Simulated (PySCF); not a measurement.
# C2H7FGeO: core binding energies at several levels of theory, part 2 of 3

PySCF 2.14.0. Atoms count from 0. Earlier steps stand in the parts before.

**6. Core-electron binding energies: PBE, X2C**

What the job is given:

```
{"job": {"kind": "xps", "xc": "PBE"}, "charge": 0, "multiplicity": 1}
C      1.826376    -0.531682    -1.055418
O      0.453695    -0.542960    -0.765846
Ge    -0.186752     0.367939     0.603358
C     -2.088307     0.092711     0.625786
F      0.144821     2.053211     0.280653
H      2.448639    -0.777861    -0.173105
H      2.027672    -1.290094    -1.827928
H      2.160184     0.447656    -1.442249
H      0.623151     0.043696     1.871324
H     -2.559614     0.721165     1.393916
H     -2.501906     0.351189    -0.358789
H     -2.308246    -0.963151     0.838653
```

Method: delta-SCF UKS PBE, pcX-2 on the ionised atom, pcseg-1 elsewhere, spin-free X2C.

The program printed:

```text
ground state, core basis on atom 0 (C), 149 functions
  cycle   1  E = -2348.89260059  |g| = 9.18e-01
  cycle   2  E = -2348.10697121  |g| = 2.16e+00
  cycle   3  E = -2349.04818567  |g| = 2.73e-01
  cycle   4  E = -2349.06204434  |g| = 1.33e-01
  cycle   5  E = -2349.06504192  |g| = 4.89e-02
  cycle   6  E = -2349.06546216  |g| = 1.45e-02
  cycle   7  E = -2349.06551574  |g| = 1.88e-03
  cycle   8  E = -2349.06551580  |g| = 6.88e-04
  cycle   9  E = -2349.06551574  |g| = 1.74e-04
  E(ground) = -2349.06932780 Eh
hole in C 1s of atom 0
  cycle   1  E = -2337.81580289  |g| = 1.51e+00
  cycle   2  E = -2335.40751090  |g| = 2.57e+00
  cycle   3  E = -2337.98019947  |g| = 9.35e-01
  cycle   4  E = -2338.23737226  |g| = 5.82e-01
  cycle   5  E = -2338.35059866  |g| = 1.50e-01
  cycle   6  E = -2338.35787005  |g| = 7.17e-02
  cycle   7  E = -2338.36029182  |g| = 1.90e-02
  cycle   8  E = -2338.36041993  |g| = 7.22e-03
  cycle   9  E = -2338.36044095  |g| = 2.13e-03
  cycle  10  E = -2338.36044112  |g| = 3.54e-04
  E(ion) = -2338.36426006 Eh   <S^2> = 0.7617   hole on atom = 1.000   binding energy = 291.300 eV
ground state, core basis on atom 1 (O), 149 functions
  cycle   1  E = -2349.09578652  |g| = 1.17e-01
  cycle   2  E = -2349.09432816  |g| = 1.00e-01
  cycle   3  E = -2349.09446896  |g| = 9.66e-02
  cycle   4  E = -2349.09610032  |g| = 7.82e-03
  cycle   5  E = -2349.09611227  |g| = 2.70e-03
  cycle   6  E = -2349.09611195  |g| = 5.19e-04
  cycle   7  E = -2349.09611429  |g| = 1.48e-04
  E(ground) = -2349.09973761 Eh
hole in O 1s of atom 1
  cycle   1  E = -2328.53287513  |g| = 2.26e+00
  cycle   2  E = -2327.61065513  |g| = 2.55e+00
  cycle   3  E = -2329.26312218  |g| = 5.52e-01
  cycle   4  E = -2329.25594590  |g| = 5.63e-01
  cycle   5  E = -2329.36270018  |g| = 1.14e-01
  cycle   6  E = -2329.36704172  |g| = 3.68e-02
  cycle   7  E = -2329.36771332  |g| = 9.19e-03
  cycle   8  E = -2329.36775453  |g| = 2.07e-03
  cycle   9  E = -2329.36775625  |g| = 5.13e-04
  cycle  10  E = -2329.36775825  |g| = 1.36e-04
  E(ion) = -2329.37126696 Eh   <S^2> = 0.7571   hole on atom = 1.000   binding energy = 536.839 eV
ground state, core basis on atom 3 (C), 149 functions
  cycle   1  E = -2349.06474276  |g| = 9.41e-02
  cycle   2  E = -2349.06159712  |g| = 1.42e-01
  cycle   3  E = -2349.06512041  |g| = 4.23e-02
  cycle   4  E = -2349.06544140  |g| = 1.25e-02
  cycle   5  E = -2349.06547254  |g| = 2.58e-03
  cycle   6  E = -2349.06547281  |g| = 5.20e-04
  cycle   7  E = -2349.06547400  |g| = 1.37e-04
  E(ground) = -2349.06941324 Eh
hole in C 1s of atom 3
  cycle   1  E = -2337.84367215  |g| = 1.52e+00
  cycle   2  E = -2336.74446882  |g| = 2.08e+00
  cycle   3  E = -2338.31944190  |g| = 4.54e-01
  cycle   4  E = -2338.32490405  |g| = 4.62e-01
  cycle   5  E = -2338.40337066  |g| = 8.39e-02
  cycle   6  E = -2338.40577398  |g| = 4.43e-02
  cycle   7  E = -2338.40645826  |g| = 1.07e-02
  cycle   8  E = -2338.40649992  |g| = 4.01e-03
  cycle   9  E = -2338.40650605  |g| = 7.32e-04
  cycle  10  E = -2338.40650794  |g| = 2.35e-04
  E(ion) = -2338.41046706 Eh   <S^2> = 0.7608   hole on atom = 1.000   binding energy = 290.045 eV
ground state, core basis on atom 4 (F), 149 functions
  cycle   1  E = -2349.11598470  |g| = 1.39e-01
  cycle   2  E = -2349.11493636  |g| = 9.21e-02
  cycle   3  E = -2349.11441563  |g| = 1.09e-01
  cycle   4  E = -2349.11625659  |g| = 1.02e-02
  cycle   5  E = -2349.11627575  |g| = 3.36e-03
  cycle   6  E = -2349.11627846  |g| = 6.61e-04
  cycle   7  E = -2349.11627910  |g| = 1.86e-04
  E(ground) = -2349.11913595 Eh
hole in F 1s of atom 4
  cycle   1  E = -2322.84036203  |g| = 2.62e+00
  cycle   2  E = -2322.39394833  |g| = 2.45e+00
  cycle   3  E = -2323.52910868  |g| = 7.64e-01
  cycle   4  E = -2323.41551386  |g| = 9.14e-01
  cycle   5  E = -2323.76113415  |g| = 8.13e-02
  cycle   6  E = -2323.76264923  |g| = 6.46e-02
  cycle   7  E = -2323.76481874  |g| = 1.36e-02
  cycle   8  E = -2323.76491691  |g| = 3.68e-03
  cycle   9  E = -2323.76492490  |g| = 7.17e-04
  cycle  10  E = -2323.76492446  |g| = 1.91e-04
  E(ion) = -2323.76724349 Eh   <S^2> = 0.7543   hole on atom = 1.000   binding energy = 689.860 eV
```

It took 16 s on 1 thread of Arm Neoverse V2, shared host; peak memory 0.49 GiB.

The holes in one table. −ε is the ground-state orbital energy:

```tsv
hole	stands for	environment	ΔSCF (eV)	−ε (eV)	⟨S²⟩
C1s on C0	C0	methyl carbon bonded to O	291.30	270.2	0.762
O1s on O1	O1	oxygen bonded to C, Ge	536.84	510.5	0.757
C1s on C3	C3	methyl carbon bonded to Ge	290.04	269.5	0.761
F1s on F4	F4	fluorine bonded to Ge	689.86	659.4	0.754
```

**7. X-ray photoelectron lines: HF, X2C**

Settings changed since step 6:

```diff
@@ -1,2 +1,2 @@
-{"job": {"kind": "xps", "xc": "PBE"}, "charge": 0, "multiplicity": 1}
+{"job": {"kind": "xps", "xc": "HF"}, "charge": 0, "multiplicity": 1}
 C      1.826376    -0.531682    -1.055418
```

Level: delta-SCF UKS HF, pcX-2 on the ionised atom, pcseg-1 elsewhere, spin-free X2C.

The program printed:

```text
ground state, core basis on atom 0 (C), 149 functions
  cycle   1  E = -2346.48791925  |g| = 6.79e-01
  cycle   2  E = -2346.56187926  |g| = 4.30e-01
  cycle   3  E = -2346.59371646  |g| = 5.65e-02
  cycle   4  E = -2346.59476225  |g| = 1.31e-02
  cycle   5  E = -2346.59481902  |g| = 3.99e-03
  cycle   6  E = -2346.59482450  |g| = 1.51e-03
  cycle   7  E = -2346.59482544  |g| = 4.98e-04
  E(ground) = -2346.59482544 Eh
hole in C 1s of atom 0
  cycle   1  E = -2335.31183883  |g| = 1.48e+00
  cycle   2  E = -2335.66691504  |g| = 7.56e-01
  cycle   3  E = -2335.84662765  |g| = 1.21e-01
  cycle   4  E = -2335.85220414  |g| = 3.90e-02
  cycle   5  E = -2335.85306095  |g| = 1.87e-02
  cycle   6  E = -2335.85365244  |g| = 1.13e-02
  cycle   7  E = -2335.85401151  |g| = 4.41e-03
  cycle   8  E = -2335.85405850  |g| = 1.96e-03
  cycle   9  E = -2335.85406449  |g| = 8.58e-04
  cycle  10  E = -2335.85406577  |g| = 4.24e-04
  E(ion) = -2335.85406577 Eh   <S^2> = 0.7950   hole on atom = 1.000   binding energy = 292.271 eV
ground state, core basis on atom 1 (O), 149 functions
  cycle   1  E = -2346.63053353  |g| = 3.98e-02
  cycle   2  E = -2346.63068441  |g| = 1.04e-02
  cycle   3  E = -2346.63069924  |g| = 6.03e-03
  cycle   4  E = -2346.63070514  |g| = 6.20e-04
  cycle   5  E = -2346.63070533  |g| = 2.44e-04
  E(ground) = -2346.63070533 Eh
hole in O 1s of atom 1
  cycle   1  E = -2326.06511942  |g| = 2.21e+00
  cycle   2  E = -2326.57649997  |g| = 1.21e+00
  cycle   3  E = -2326.88959659  |g| = 1.08e-01
  cycle   4  E = -2326.89301741  |g| = 2.41e-02
  cycle   5  E = -2326.89338544  |g| = 1.40e-02
  cycle   6  E = -2326.89355884  |g| = 5.95e-03
  cycle   7  E = -2326.89359758  |g| = 1.98e-03
  cycle   8  E = -2326.89360209  |g| = 6.30e-04
  cycle   9  E = -2326.89360261  |g| = 2.19e-04
  E(ion) = -2326.89360261 Eh   <S^2> = 0.7701   hole on atom = 1.000   binding energy = 537.074 eV
ground state, core basis on atom 3 (C), 149 functions
  cycle   1  E = -2346.59578670  |g| = 5.30e-02
  cycle   2  E = -2346.59608541  |g| = 3.36e-02
  cycle   3  E = -2346.59628611  |g| = 3.73e-03
  cycle   4  E = -2346.59628987  |g| = 6.01e-04
  cycle   5  E = -2346.59629005  |g| = 3.06e-04
  E(ground) = -2346.59629005 Eh
hole in C 1s of atom 3
  cycle   1  E = -2335.35066479  |g| = 1.49e+00
  cycle   2  E = -2335.71185019  |g| = 7.66e-01
  cycle   3  E = -2335.90385801  |g| = 9.89e-02
  cycle   4  E = -2335.90798043  |g| = 2.37e-02
  cycle   5  E = -2335.90848194  |g| = 1.58e-02
  cycle   6  E = -2335.90887830  |g| = 7.95e-03
  cycle   7  E = -2335.90903745  |g| = 2.27e-03
  cycle   8  E = -2335.90904833  |g| = 8.03e-04
  cycle   9  E = -2335.90904910  |g| = 3.20e-04
  E(ion) = -2335.90904910 Eh   <S^2> = 0.7856   hole on atom = 1.000   binding energy = 290.815 eV
ground state, core basis on atom 4 (F), 149 functions
  cycle   1  E = -2346.64790810  |g| = 4.21e-02
  cycle   2  E = -2346.64804353  |g| = 1.06e-02
  cycle   3  E = -2346.64805907  |g| = 5.20e-03
  cycle   4  E = -2346.64806303  |g| = 6.12e-04
  cycle   5  E = -2346.64806315  |g| = 2.20e-04
  E(ground) = -2346.64806315 Eh
hole in F 1s of atom 4
  cycle   1  E = -2320.37648945  |g| = 2.56e+00
  cycle   2  E = -2321.05329775  |g| = 1.18e+00
  cycle   3  E = -2321.27912243  |g| = 7.85e-02
  cycle   4  E = -2321.28072176  |g| = 2.32e-02
  cycle   5  E = -2321.28094954  |g| = 1.27e-02
  cycle   6  E = -2321.28104233  |g| = 3.57e-03
  cycle   7  E = -2321.28105211  |g| = 8.11e-04
  cycle   8  E = -2321.28105282  |g| = 3.87e-04
  E(ion) = -2321.28105282 Eh   <S^2> = 0.7612   hole on atom = 1.000   binding energy = 690.272 eV
```

Wall time 22 s (1 thread of Arm Neoverse V2, shared host); peak memory 0.65 GiB.

Binding energies by hole, beside the orbital energy of the ground state; the difference holds orbital relaxation and, for a density functional, its self-interaction error:

```tsv
hole	stands for	environment	ΔSCF (eV)	−ε (eV)	⟨S²⟩
C1s on C0	C0	methyl carbon bonded to O	292.27	307.0	0.795
O1s on O1	O1	oxygen bonded to C, Ge	537.07	559.6	0.770
C1s on C3	C3	methyl carbon bonded to Ge	290.81	306.0	0.786
F1s on F4	F4	fluorine bonded to Ge	690.27	714.9	0.761
```

**8. Core-electron binding energies: SCAN, X2C**

Settings changed since step 7:

```diff
@@ -1,2 +1,2 @@
-{"job": {"kind": "xps", "xc": "HF"}, "charge": 0, "multiplicity": 1}
+{"job": {"kind": "xps", "basis": "pcX-1"}, "charge": 0, "multiplicity": 1}
 C      1.826376    -0.531682    -1.055418
```

Method: delta-SCF UKS SCAN, pcX-1 on the ionised atom, pcseg-1 elsewhere, spin-free X2C.

The program printed:

```text
ground state, core basis on atom 0 (C), 128 functions
  cycle   1  E = -2349.37439219  |g| = 8.52e-01
  cycle   2  E = -2348.94976768  |g| = 1.70e+00
  cycle   3  E = -2349.51025208  |g| = 1.86e-01
  cycle   4  E = -2349.51740987  |g| = 7.61e-02
  cycle   5  E = -2349.51850522  |g| = 3.11e-02
  cycle   6  E = -2349.51866286  |g| = 9.91e-03
  cycle   7  E = -2349.51868703  |g| = 9.31e-04
  cycle   8  E = -2349.51869065  |g| = 4.10e-04
  E(ground) = -2349.65032121 Eh
hole in C 1s of atom 0
  cycle   1  E = -2338.23238784  |g| = 1.49e+00
  cycle   2  E = -2336.85001681  |g| = 2.14e+00
  cycle   3  E = -2338.63437300  |g| = 5.66e-01
  cycle   4  E = -2338.70511390  |g| = 4.39e-01
  cycle   5  E = -2338.77309000  |g| = 1.12e-01
  cycle   6  E = -2338.77695628  |g| = 4.97e-02
  cycle   7  E = -2338.77801243  |g| = 1.42e-02
  cycle   8  E = -2338.77808735  |g| = 5.63e-03
  cycle   9  E = -2338.77810628  |g| = 2.65e-03
  cycle  10  E = -2338.77811321  |g| = 1.05e-03
  cycle  11  E = -2338.77811389  |g| = 3.00e-04
  E(ion) = -2338.90955810 Eh   <S^2> = 0.7713   hole on atom = 1.000   binding energy = 292.271 eV
ground state, core basis on atom 1 (O), 128 functions
  cycle   1  E = -2349.52209683  |g| = 4.04e-02
  cycle   2  E = -2349.52182809  |g| = 4.76e-02
  cycle   3  E = -2349.52241026  |g| = 9.42e-03
  cycle   4  E = -2349.52241463  |g| = 8.06e-03
  cycle   5  E = -2349.52242599  |g| = 5.66e-04
  cycle   6  E = -2349.52242354  |g| = 2.49e-04
  E(ground) = -2349.65186628 Eh
hole in O 1s of atom 1
  cycle   1  E = -2328.92782170  |g| = 2.23e+00
  cycle   2  E = -2328.36312231  |g| = 2.25e+00
  cycle   3  E = -2329.67005068  |g| = 5.05e-01
  cycle   4  E = -2329.69461399  |g| = 4.11e-01
  cycle   5  E = -2329.75028647  |g| = 8.36e-02
  cycle   6  E = -2329.75257024  |g| = 2.46e-02
  cycle   7  E = -2329.75287118  |g| = 7.32e-03
  cycle   8  E = -2329.75289831  |g| = 1.95e-03
  cycle   9  E = -2329.75290014  |g| = 6.89e-04
  cycle  10  E = -2329.75289914  |g| = 1.94e-04
  E(ion) = -2329.88431175 Eh   <S^2> = 0.7621   hole on atom = 1.000   binding energy = 537.903 eV
ground state, core basis on atom 3 (C), 128 functions
  cycle   1  E = -2349.51784972  |g| = 3.92e-02
  cycle   2  E = -2349.51733258  |g| = 6.10e-02
  cycle   3  E = -2349.51814174  |g| = 9.82e-03
  cycle   4  E = -2349.51815057  |g| = 6.04e-03
  cycle   5  E = -2349.51815761  |g| = 5.09e-04
  cycle   6  E = -2349.51815994  |g| = 2.31e-04
  E(ground) = -2349.65058429 Eh
hole in C 1s of atom 3
  cycle   1  E = -2338.26302268  |g| = 1.50e+00
  cycle   2  E = -2337.67092361  |g| = 1.74e+00
  cycle   3  E = -2338.77450755  |g| = 3.72e-01
  cycle   4  E = -2338.79972440  |g| = 2.87e-01
  cycle   5  E = -2338.82738155  |g| = 5.08e-02
  cycle   6  E = -2338.82825720  |g| = 1.67e-02
  cycle   7  E = -2338.82836051  |g| = 8.18e-03
  cycle   8  E = -2338.82838788  |g| = 3.16e-03
  cycle   9  E = -2338.82839382  |g| = 9.54e-04
  cycle  10  E = -2338.82839443  |g| = 3.34e-04
  E(ion) = -2338.96006251 Eh   <S^2> = 0.7674   hole on atom = 1.000   binding energy = 290.904 eV
ground state, core basis on atom 4 (F), 128 functions
  cycle   1  E = -2349.51709614  |g| = 5.42e-02
  cycle   2  E = -2349.51665552  |g| = 6.10e-02
  cycle   3  E = -2349.51744157  |g| = 1.41e-02
  cycle   4  E = -2349.51746127  |g| = 8.97e-03
  cycle   5  E = -2349.51747523  |g| = 7.40e-04
  cycle   6  E = -2349.51747817  |g| = 4.06e-04
  E(ground) = -2349.65177009 Eh
hole in F 1s of atom 4
  cycle   1  E = -2323.21956150  |g| = 2.58e+00
  cycle   2  E = -2323.07070624  |g| = 2.15e+00
  cycle   3  E = -2323.97003228  |g| = 5.88e-01
  cycle   4  E = -2323.92061796  |g| = 6.74e-01
  cycle   5  E = -2324.10786856  |g| = 6.21e-02
  cycle   6  E = -2324.10911011  |g| = 3.73e-02
  cycle   7  E = -2324.10987400  |g| = 6.71e-03
  cycle   8  E = -2324.10989897  |g| = 1.74e-03
  cycle   9  E = -2324.10989943  |g| = 5.27e-04
  cycle  10  E = -2324.10990099  |g| = 2.01e-04
  E(ion) = -2324.25095757 Eh   <S^2> = 0.7566   hole on atom = 1.000   binding energy = 691.191 eV
```

Run time: 21 s. Hardware: 1 thread of Arm Neoverse V2, shared host; peak memory 0.49 GiB.

The holes in one table. −ε is the ground-state orbital energy:

```tsv
hole	stands for	environment	ΔSCF (eV)	−ε (eV)	⟨S²⟩
C1s on C0	C0	methyl carbon bonded to O	292.27	274.8	0.771
O1s on O1	O1	oxygen bonded to C, Ge	537.90	516.4	0.762
C1s on C3	C3	methyl carbon bonded to Ge	290.90	273.9	0.767
F1s on F4	F4	fluorine bonded to Ge	691.19	665.1	0.757
```

**9. Core holes by ΔSCF: SCAN, X2C**

Settings changed since step 8:

```diff
@@ -1,2 +1,2 @@
-{"job": {"kind": "xps", "basis": "pcX-1"}, "charge": 0, "multiplicity": 1}
+{"job": {"kind": "xps", "basis": "def2-TZVP"}, "charge": 0, "multiplicity": 1}
 C      1.826376    -0.531682    -1.055418
```

Method: delta-SCF UKS SCAN, def2-TZVP on the ionised atom, pcseg-1 elsewhere, spin-free X2C.

The program printed:

```text
ground state, core basis on atom 0 (C), 135 functions
  cycle   1  E = -2349.39274461  |g| = 8.56e-01
  cycle   2  E = -2348.95358560  |g| = 1.72e+00
  cycle   3  E = -2349.52950491  |g| = 1.96e-01
  cycle   4  E = -2349.53747433  |g| = 7.80e-02
  cycle   5  E = -2349.53856805  |g| = 3.38e-02
  cycle   6  E = -2349.53875383  |g| = 9.67e-03
  cycle   7  E = -2349.53877789  |g| = 9.99e-04
  cycle   8  E = -2349.53877936  |g| = 4.07e-04
  E(ground) = -2349.67079593 Eh
hole in C 1s of atom 0
  cycle   1  E = -2338.25190677  |g| = 1.46e+00
  cycle   2  E = -2336.92045661  |g| = 2.00e+00
  cycle   3  E = -2338.62536201  |g| = 5.88e-01
  cycle   4  E = -2338.71520350  |g| = 4.29e-01
  cycle   5  E = -2338.77990798  |g| = 1.12e-01
  cycle   6  E = -2338.78388771  |g| = 4.88e-02
  cycle   7  E = -2338.78494225  |g| = 1.49e-02
  cycle   8  E = -2338.78502707  |g| = 5.62e-03
  cycle   9  E = -2338.78504688  |g| = 2.97e-03
  cycle  10  E = -2338.78505252  |g| = 1.10e-03
  cycle  11  E = -2338.78505481  |g| = 3.58e-04
  E(ion) = -2338.91655405 Eh   <S^2> = 0.7703   hole on atom = 1.000   binding energy = 292.638 eV
ground state, core basis on atom 1 (O), 135 functions
  cycle   1  E = -2349.56640644  |g| = 5.52e-02
  cycle   2  E = -2349.56460211  |g| = 1.12e-01
  cycle   3  E = -2349.56694683  |g| = 1.07e-02
  cycle   4  E = -2349.56696706  |g| = 3.36e-03
  cycle   5  E = -2349.56696576  |g| = 1.52e-03
  cycle   6  E = -2349.56696675  |g| = 3.77e-04
  E(ground) = -2349.69670212 Eh
hole in O 1s of atom 1
  cycle   1  E = -2328.96591161  |g| = 2.14e+00
  cycle   2  E = -2328.43963107  |g| = 2.03e+00
  cycle   3  E = -2329.66204412  |g| = 5.70e-01
  cycle   4  E = -2329.72293721  |g| = 3.92e-01
  cycle   5  E = -2329.77220244  |g| = 9.57e-02
  cycle   6  E = -2329.77531517  |g| = 2.35e-02
  cycle   7  E = -2329.77559720  |g| = 5.52e-03
  cycle   8  E = -2329.77561392  |g| = 1.95e-03
  cycle   9  E = -2329.77561517  |g| = 6.63e-04
  cycle  10  E = -2329.77561519  |g| = 2.12e-04
  E(ion) = -2329.90686748 Eh   <S^2> = 0.7619   hole on atom = 1.000   binding energy = 538.509 eV
ground state, core basis on atom 3 (C), 135 functions
  cycle   1  E = -2349.53712600  |g| = 8.49e-02
  cycle   2  E = -2349.53297850  |g| = 1.69e-01
  cycle   3  E = -2349.53842183  |g| = 1.10e-02
  cycle   4  E = -2349.53843967  |g| = 4.96e-03
  cycle   5  E = -2349.53844756  |g| = 1.11e-03
  cycle   6  E = -2349.53844749  |g| = 4.05e-04
  E(ground) = -2349.67124427 Eh
hole in C 1s of atom 3
  cycle   1  E = -2338.28184283  |g| = 1.46e+00
  cycle   2  E = -2337.74092184  |g| = 1.58e+00
  cycle   3  E = -2338.75999714  |g| = 4.14e-01
  cycle   4  E = -2338.80503000  |g| = 2.83e-01
  cycle   5  E = -2338.83213635  |g| = 4.45e-02
  cycle   6  E = -2338.83286354  |g| = 1.49e-02
  cycle   7  E = -2338.83294990  |g| = 7.65e-03
  cycle   8  E = -2338.83297222  |g| = 3.24e-03
  cycle   9  E = -2338.83297794  |g| = 1.03e-03
  cycle  10  E = -2338.83298038  |g| = 2.90e-04
  E(ion) = -2338.96477126 Eh   <S^2> = 0.7662   hole on atom = 1.000   binding energy = 291.338 eV
ground state, core basis on atom 4 (F), 135 functions
  cycle   1  E = -2349.57586589  |g| = 6.78e-02
  cycle   2  E = -2349.57449996  |g| = 1.13e-01
  cycle   3  E = -2349.57628271  |g| = 1.78e-02
  cycle   4  E = -2349.57632639  |g| = 5.87e-03
  cycle   5  E = -2349.57633048  |g| = 1.78e-03
  cycle   6  E = -2349.57633125  |g| = 3.36e-04
  E(ground) = -2349.71053861 Eh
hole in F 1s of atom 4
  cycle   1  E = -2323.26713653  |g| = 2.46e+00
  cycle   2  E = -2323.15465978  |g| = 1.91e+00
  cycle   3  E = -2323.98861407  |g| = 6.24e-01
  cycle   4  E = -2323.99026066  |g| = 6.18e-01
  cycle   5  E = -2324.14489917  |g| = 6.97e-02
  cycle   6  E = -2324.14656775  |g| = 3.60e-02
  cycle   7  E = -2324.14726381  |g| = 6.70e-03
  cycle   8  E = -2324.14728835  |g| = 1.84e-03
  cycle   9  E = -2324.14729188  |g| = 5.50e-04
  cycle  10  E = -2324.14729190  |g| = 2.07e-04
  E(ion) = -2324.28825664 Eh   <S^2> = 0.7564   hole on atom = 1.000   binding energy = 691.776 eV
```

Run time: 24 s. Hardware: 1 thread of Arm Neoverse V2, shared host; peak memory 0.49 GiB.

Binding energies by hole, beside the orbital energy of the ground state; the difference holds orbital relaxation and, for a density functional, its self-interaction error:

```tsv
hole	stands for	environment	ΔSCF (eV)	−ε (eV)	⟨S²⟩
C1s on C0	C0	methyl carbon bonded to O	292.64	274.8	0.770
O1s on O1	O1	oxygen bonded to C, Ge	538.51	516.6	0.762
C1s on C3	C3	methyl carbon bonded to Ge	291.34	273.9	0.766
F1s on F4	F4	fluorine bonded to Ge	691.78	665.5	0.756
```

(Continued in part 3 of 3.)
